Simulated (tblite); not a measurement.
# One shape, several levels: AlSiH4OF (SMILES O[SiH](F)[AlH2])

Aim: a comparison of 3 runs (GFN1-xTB, GFN2-xTB, IPEA1-xTB) of AlSiH4OF. 

The calculation is run with tblite 0.8.0.

32 further runs of the same task are left out: 32 set aside as unsound or not needed.

**1. Starting point**

AlSiH4OF: 8 atoms, total charge 0, spin state singlet. SMILES: `O[SiH](F)[AlH2]`. The Si2–H6 distance was set to 2.217 Å, away from the relaxed value. At this shape a bond of the SMILES string is far longer than usual.

Bond lengths: O1–Si2 1.638 Å, Si2–F3 1.619 Å, Si2–Al4 2.453 Å, O1–H5 0.950 Å, Al4–H7 1.562 Å, Al4–H8 1.572 Å. Angles: O1–Si2–F3 99.0°, O1–Si2–Al4 108.7°, F3–Si2–Al4 107.4°, Si2–O1–H5 122.8°, Si2–Al4–H7 123.5°, Si2–Al4–H8 120.2°, H7–Al4–H8 115.8°. A long bond or contact: Si2–H6 2.217 Å.

**2. Energy and gradient at GFN1-xTB (run 1)**

The input, calc.py:

```python
import json
import numpy as np
from ase import Atoms
from ase.units import Bohr
from tblite.ase import TBLite
from ase.units import Debye

atoms = Atoms(["O", "Si", "F", "Al", "H", "H", "H", "H"], positions=Bohr * np.array([
    [0.638011, 2.808891, -2.130861],
    [0.914969, 0.427061, -0.174408],
    [3.926532, -0.048073, -0.418353],
    [-1.218796, -3.255467, -2.010145],
    [-0.945069, 3.553330, -2.538059],
    [0.724200, 1.956226, 3.721608],
    [-0.979254, -5.987066, -0.919716],
    [-2.615455, -3.023012, -4.620972],
]))
start = atoms.get_positions()

atoms.calc = TBLite(method="GFN1-xTB", charge=0, accuracy=0.1, verbosity=0)
print(f"Energy: {atoms.get_potential_energy():.6f} eV")
print(f"Dipole: {np.linalg.norm(atoms.get_dipole_moment()) / Debye:.4f} D")
for a, q in zip(atoms, atoms.get_charges()):
    print(f"{a.symbol}{a.index + 1} {q:+.4f}")
print("Forces (eV/angstrom):")
for a, F in zip(atoms, atoms.get_forces()):
    print(f"{a.symbol:<2} {F[0]:11.6f} {F[1]:11.6f} {F[2]:11.6f}")
json.dump(dict(energy=atoms.get_potential_energy(), forces=atoms.get_forces().tolist(), dipole=atoms.get_dipole_moment().tolist(), charges=atoms.get_charges().tolist(),
               symbols=atoms.get_chemical_symbols(), start=start.tolist(), final=atoms.positions.tolist()), open("results.json", "w"))
```

Command:

```console
python calc.py
```

The log of the run:

```text
Energy: -414.164851 eV
Dipole: 4.2024 D
O1 -0.4932
Si2 +0.4888
F3 -0.2339
Al4 +0.3310
H5 +0.3609
H6 -0.1542
H7 -0.1505
H8 -0.1489
Forces (eV/angstrom):
O    -0.552767   -0.166549    0.378983
Si    0.569240    0.349568    1.561566
F    -0.344437   -0.072005    0.245257
Al    0.303466    0.468166    0.429896
H     0.050327    0.490168   -0.319015
H     0.043941   -0.943185   -2.284702
H    -0.075347   -0.076902   -0.058607
H     0.005577   -0.049261    0.046622
```

Wall time 0.33 s (1 thread of Intel Xeon at 2.70GHz, shared host).

**3. Energy and forces at GFN2-xTB (run 2)**

The input, script.py:

```python
"""GFN2-xTB energy and gradient"""
import json
import numpy as np
from tblite.interface import Calculator
from tblite.interface import symbols_to_numbers

geometry = """
O      0.337621     1.486401    -1.127603
Si     0.484181     0.225991    -0.092293
F      2.077831    -0.025439    -0.221383
Al    -0.644959    -1.722719    -1.063723
H     -0.500109     1.880341    -1.343083
H      0.383230     1.035190     1.969390
H     -0.518199    -3.168219    -0.486693
H     -1.384039    -1.599709    -2.445313
"""
lines = [l.split() for l in geometry.strip().splitlines()]
symbols = [l[0] for l in lines]
numbers = np.array(symbols_to_numbers(symbols))
positions = np.array([l[1:4] for l in lines], float) / 0.5291772

tb = Calculator("GFN2-xTB", numbers, positions, charge=0, uhf=0)
tb.set("accuracy", 0.1)
tb.add("spin-polarization", 1.0)
sp = tb.singlepoint()

print(f"Energy: {sp.get('energy') * 27.211386:.8f} eV")
eps = np.atleast_2d(sp.get("orbital-energies")) * 27.211386
occ = np.atleast_2d(sp.get("orbital-occupations"))
filled = occ.sum(axis=0) if eps.shape[0] == 1 else occ[0]
homo = np.nonzero(filled > 0.5)[0].max()
print(f"HOMO {eps[0, homo]:.4f} eV")
if homo + 1 < eps.shape[1]:
    print(f"LUMO {eps[0, homo + 1]:.4f} eV, gap {eps[0, homo + 1] - eps[0, homo]:.4f} eV")
mu = sp.get("dipole") * 2.541746
print(f"dipole: {np.linalg.norm(mu):.4f} D, components " + " ".join(f"{c:.4f}" for c in mu))
q = sp.get("charges")
g = sp.get("gradient")
print("atom     charge      dE/dx        dE/dy        dE/dz   (Eh/bohr)")
for i, s in enumerate(symbols):
    print(f"{s:<2}{i + 1:<3} {q[i]:9.4f} {g[i, 0]:12.7f} {g[i, 1]:12.7f} {g[i, 2]:12.7f}")
print(f"gradient norm {np.linalg.norm(g):.6f} Eh/bohr")
out = {k: np.asarray(sp.get(k)).tolist() for k in ("energy", "gradient", "charges", "dipole", "orbital-energies", "orbital-occupations")}
out.update(symbols=symbols, positions=(positions * 0.529177210903).tolist())
json.dump(out, open("results.json", "w"))
```

Command:

```console
python script.py
```

The log of the run:

```text
------------------------------------------------------------
  cycle        total energy    energy error   density error
------------------------------------------------------------
      1     -13.35753664523  -1.3415415E+01   5.3669188E-01
      2     -13.64300048021  -2.8546383E-01   3.2788188E-01
      3     -13.57149661099   7.1503869E-02   1.8535410E-01
      4     -13.66811952506  -9.6622914E-02   4.0552943E-02
      5     -13.67505569937  -6.9361743E-03   1.6364277E-02
      6     -13.67530575818  -2.5005881E-04   8.9970073E-03
      7     -13.67538401965  -7.8261476E-05   6.1876913E-03
      8     -13.67562355073  -2.3953108E-04   1.7704238E-03
      9     -13.67562765895  -4.1082147E-06   4.8694081E-04
     10     -13.67562765947  -5.2452442E-10   2.7505064E-04
     11     -13.67562773131  -7.1837649E-08   6.3459333E-05
     12     -13.67562772772   3.5885463E-09   3.0968510E-05
     13     -13.67562773329  -5.5631322E-09   7.8123324E-06
     14     -13.67562773357  -2.8364511E-10   1.9428166E-06
------------------------------------------------------------

 total:                                   0.007 sec
Energy: -372.13278505 eV
HOMO -10.0046 eV
LUMO -7.4386 eV, gap 2.5660 eV
dipole: 3.6702 D, components -3.3119 -0.1805 -1.5713
atom     charge      dE/dx        dE/dy        dE/dz   (Eh/bohr)
O 1     -0.4517   -0.0017260    0.0049049   -0.0036981
Si2      0.5446   -0.0006267   -0.0153799   -0.0315694
F 3     -0.2708    0.0033977   -0.0017746   -0.0001411
Al4      0.3818   -0.0003772   -0.0037094   -0.0063793
H 5      0.2993    0.0001749   -0.0011248   -0.0006625
H 6     -0.1884   -0.0001565    0.0171379    0.0407900
H 7     -0.1632   -0.0002359   -0.0007267    0.0015857
H 8     -0.1515   -0.0004501    0.0006725    0.0000747
gradient norm 0.057503 Eh/bohr
```

It took 0.19 s on 1 thread of Intel Xeon at 2.70GHz, shared host.

**4. Energy and forces at IPEA1-xTB (run 3)**

The input, run.py:

```python
import json
import numpy as np
from tblite.interface import Calculator

symbols = ["O", "Si", "F", "Al", "H", "H", "H", "H"]
numbers = np.array([8, 14, 9, 13, 1, 1, 1, 1])
positions = np.array([
    [0.337621, 1.486401, -1.127603],
    [0.484181, 0.225991, -0.092293],
    [2.077831, -0.025439, -0.221383],
    [-0.644959, -1.722719, -1.063723],
    [-0.500109, 1.880341, -1.343083],
    [0.383230, 1.035190, 1.969390],
    [-0.518199, -3.168219, -0.486693],
    [-1.384039, -1.599709, -2.445313],
]) / 0.529177210903

tb = Calculator("IPEA1-xTB", numbers, positions, charge=0, uhf=0)
tb.set("verbosity", 0)
tb.set("accuracy", 0.1)
tb.add("spin-polarization", 1.0)
sp = tb.singlepoint()

print(f"total energy: {sp.get('energy'):.8f} Eh")
eps = np.atleast_2d(sp.get("orbital-energies")) * 27.211386
occ = np.atleast_2d(sp.get("orbital-occupations"))
filled = occ.sum(axis=0) if eps.shape[0] == 1 else occ[0]
homo = np.nonzero(filled > 0.5)[0].max()
print(f"HOMO {eps[0, homo]:.4f} eV")
if homo + 1 < eps.shape[1]:
    print(f"LUMO {eps[0, homo + 1]:.4f} eV, gap {eps[0, homo + 1] - eps[0, homo]:.4f} eV")
mu = sp.get("dipole") * 2.541746
print(f"dipole: {np.linalg.norm(mu):.4f} D, components " + " ".join(f"{c:.4f}" for c in mu))
q = sp.get("charges")
g = sp.get("gradient")
print("atom     charge      dE/dx        dE/dy        dE/dz   (Eh/bohr)")
for i, s in enumerate(symbols):
    print(f"{s:<2}{i + 1:<3} {q[i]:9.4f} {g[i, 0]:12.7f} {g[i, 1]:12.7f} {g[i, 2]:12.7f}")
print(f"gradient norm {np.linalg.norm(g):.6f} Eh/bohr")
out = {k: np.asarray(sp.get(k)).tolist() for k in ("energy", "gradient", "charges", "dipole", "orbital-energies", "orbital-occupations")}
out.update(symbols=symbols, positions=(positions * 0.529177210903).tolist())
json.dump(out, open("results.json", "w"))
```

Command:

```console
python run.py
```

The log of the run:

```text
total energy: -15.65737697 Eh
HOMO -10.6609 eV
LUMO -6.8360 eV, gap 3.8249 eV
dipole: 4.0683 D, components -3.4210 -0.3164 -2.1789
atom     charge      dE/dx        dE/dy        dE/dz   (Eh/bohr)
O 1     -0.2939    0.0093925    0.0330765   -0.0313529
Si2      0.3307   -0.0084910   -0.0281827   -0.0121007
F 3     -0.1868    0.0121661   -0.0009284   -0.0064008
Al4      0.2530   -0.0049381   -0.0060810   -0.0074049
H 5      0.2291   -0.0019423   -0.0125737    0.0078698
H 6     -0.1078   -0.0019721    0.0232468    0.0554647
H 7     -0.1141    0.0018384   -0.0094136    0.0053417
H 8     -0.1101   -0.0060534    0.0008560   -0.0114167
gradient norm 0.087274 Eh/bohr
```

Wall time 0.29 s (1 thread of Intel Xeon at 2.70GHz, shared host).

**5. The series**

| run | level | spin polarization | energy (Eh) | dipole moment (D) | largest force (eV/Å) | wall time |
| --- | --- | --- | --- | --- | --- | --- |
| 1 | GFN1-xTB | – | -15.220278 | 4.20 | 2.472 | 0.33 s |
| 2 | GFN2-xTB | 1 | -13.675628 | 3.67 | 2.275 | 0.19 s |
| 3 | IPEA1-xTB | 1 | -15.657377 | 4.07 | 3.094 | 0.29 s |

**6. Summary of results**

```
                       quantity         value
            run 3: total energy  -15.65738 Eh
           run 3: dipole moment        4.07 D
             run 3: HOMO energy     -10.66 eV
             run 3: LUMO energy      -6.84 eV
           run 3: HOMO–LUMO gap       3.82 eV
run 3: largest force on an atom    3.094 eV/Å
```

The dipole moment (its size) runs from 3.67 D (GFN2-xTB) to 4.20 D (GFN1-xTB). Force-field and semi-empirical energies have zeros of their own, so their totals don't compare. All runs together took 0.81 s, the longest 0.33 s.
